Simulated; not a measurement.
# SrCd: the cost of one run

Method: DFT PBE, scalar-relativistic, plane waves, PAW.

## (1) The system as given

It takes space group Pm-3m (No. 221, cubic). Conventional cell: a = 4.003 Å, b = 4.003 Å, c = 4.003 Å, α = 90.00°, β = 90.00°, γ = 90.00°. Around Sr (site symmetry m-3m) lie 8 Cd at 3.47 Å. Cd (site symmetry m-3m) is surrounded by 8 Sr at 3.47 Å.

As a file:

```cif
data_structure
_symmetry_space_group_name_H-M 'P 1'
_symmetry_Int_Tables_number 1
_cell_length_a 8.0060
_cell_length_b 8.0060
_cell_length_c 8.0060
_cell_angle_alpha 90.000
_cell_angle_beta 90.000
_cell_angle_gamma 90.000
_cell_volume 513.15
loop_
_atom_site_label
_atom_site_type_symbol
_atom_site_fract_x
_atom_site_fract_y
_atom_site_fract_z
_atom_site_occupancy
Sr1 Sr 0.25000 0.25000 0.25000 1
Sr2 Sr 0.25000 0.75000 0.25000 1
Sr3 Sr 0.75000 0.25000 0.25000 1
Sr4 Sr 0.75000 0.75000 0.25000 1
Sr5 Sr 0.25000 0.25000 0.75000 1
Sr6 Sr 0.25000 0.75000 0.75000 1
Sr7 Sr 0.75000 0.25000 0.75000 1
Sr8 Sr 0.75000 0.75000 0.75000 1
Cd1 Cd 0.00000 0.00000 0.00000 1
Cd2 Cd 0.00000 0.50000 0.00000 1
Cd3 Cd 0.50000 0.00000 0.00000 1
Cd4 Cd 0.50000 0.50000 0.00000 1
Cd5 Cd 0.00000 0.00000 0.50000 1
Cd6 Cd 0.00000 0.50000 0.50000 1
Cd7 Cd 0.50000 0.00000 0.50000 1
Cd8 Cd 0.50000 0.50000 0.50000 1
```

The cell is taken as given, not relaxed at this level.

## (2) Reference: the perfect supercell

Contents of input.yaml:

```yaml
crystal:
  lattice:
    - [0.0, 8.006, 0.0]
    - [0.0, 0.0, 8.006]
    - [8.006, 0.0, 0.0]
  atoms:
    - { symbol: Sr, position: [0.25, 0.25, 0.25] }
    - { symbol: Sr, position: [0.25, 0.75, 0.25] }
    - { symbol: Sr, position: [0.75, 0.25, 0.25] }
    - { symbol: Sr, position: [0.75, 0.75, 0.25] }
    - { symbol: Sr, position: [0.25, 0.25, 0.75] }
    - { symbol: Sr, position: [0.25, 0.75, 0.75] }
    - { symbol: Sr, position: [0.75, 0.25, 0.75] }
    - { symbol: Sr, position: [0.75, 0.75, 0.75] }
    - { symbol: Cd, position: [0.0, 0.0, 0.0] }
    - { symbol: Cd, position: [0.0, 0.5, 0.0] }
    - { symbol: Cd, position: [0.5, 0.0, 0.0] }
    - { symbol: Cd, position: [0.5, 0.5, 0.0] }
    - { symbol: Cd, position: [0.0, 0.0, 0.5] }
    - { symbol: Cd, position: [0.0, 0.5, 0.5] }
    - { symbol: Cd, position: [0.5, 0.0, 0.5] }
    - { symbol: Cd, position: [0.5, 0.5, 0.5] }
  symmetry: { detect: false }
basis:
  ecutwfc: 420
kpoints:
  mp_grid: { grid: [2, 2, 2], shift: [0.5, 0.5, 0.5] }
hamiltonian:
  xc: pbe
scf:
  occupations: { method: gaussian, width: 0.1 }
output:
  forces: true
  stress: true
  eigenvalues: true
```

Command:

```bash
$ dft run input.yaml --threads 4 --pin off --max-ram 5120MiB --backend cpu --events-out ev --progress --plain --runs-dir out
```

What time and memory should one allow on 4 threads of Intel Xeon 6975P-C (Granite Rapids), shared host?

About 5.5 s, with a peak of 1.5 GiB.
